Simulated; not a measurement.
# CdO: the cost of one run

Computed with an electronic-structure code (DFT PBE, scalar-relativistic, plane waves, PAW, unless a step's input says otherwise).

## 1. The system as given

It takes space group P6_3mc (No. 186, hexagonal). Conventional cell: a = 3.668 Å, b = 3.668 Å, c = 5.803 Å, α = 90.00°, β = 90.00°, γ = 120.00°. Cd (site symmetry 3m) is surrounded by 4 O at 2.22 to 2.24 Å. O (site symmetry 3m) has 4 Cd at 2.22 to 2.24 Å as nearest neighbours.

Structure file:

```xyz
4
Lattice="3.6683 0.0000 0.0000 -1.8342 3.1769 0.0000 0.0000 0.0000 5.8029" Properties=species:S:1:pos:R:3 pbc="T T T"
Cd    0.0000    2.1179    5.8017
Cd    1.8342    1.0590    2.9003
O     0.0000    2.1179    2.2347
O     1.8342    1.0590    5.1362
```

It is the end of an earlier relaxation with the same method, from a distorted copy of a database structure. At a tolerance of 0.05 Å it has space group P6_3mc (No. 186); it has 16.91 Å³/atom, an uncorrected energy of -1.01 eV/atom over the elements.

## 2. Electronic structure at the relaxed geometry

The input, input.yaml:

```yaml
crystal:
  lattice:
    - [3.6683244591, 0.0, 0.0]
    - [-1.8341622296, 3.1768621709, 0.0]
    - [0.0, 0.0, 5.8029138915]
  atoms:
    - { symbol: Cd, position: [0.3333333333, 0.6666666667, 0.9997949053] }
    - { symbol: Cd, position: [0.6666666667, 0.3333333333, 0.4997949053] }
    - { symbol: O, position: [0.3333333333, 0.6666666667, 0.3851050647] }
    - { symbol: O, position: [0.6666666667, 0.3333333333, 0.8851050647] }
basis:
  ecutwfc: 420
kpoints:
  mp_grid: { grid: [12, 12, 8] }
  band_path:
    path:
      - [[0.0, 0.0, 0.0], [0.5, 0.0, 0.0], [0.33333333, 0.33333333, 0.0], [0.0, 0.0, 0.0], [0.0, 0.0, 0.5], [0.5, 0.0, 0.5], [0.33333333, 0.33333333, 0.5], [0.0, 0.0, 0.5]]
      - [[0.5, 0.0, 0.5], [0.5, 0.0, 0.0]]
      - [[0.33333333, 0.33333333, 0.5], [0.33333333, 0.33333333, 0.0]]
    npoints: 14
hamiltonian:
  xc: pbe
scf:
  occupations: { method: gaussian, width: 0.1 }
  n_extra_bands: 10
output:
  forces: true
  stress: true
  eigenvalues: true
  populations: true
  dos: { projected: true, de: 0.02, nscf_kmesh: { grid: [15, 15, 10] } }
  bader: true
  write_density: true
  write_potential: true
  elf: true
  volumetric_format: npy
```

Run with:

```sh
> dft run input.yaml --threads 1 --pin off --max-ram 2560MiB --backend cpu --events-out ev --progress --plain --runs-dir out
```

**Question.** How long does this run take on 1 thread of Arm Neoverse V2, shared host, and how much memory does it need?

About 79 s, with a peak of 0.49 GiB.
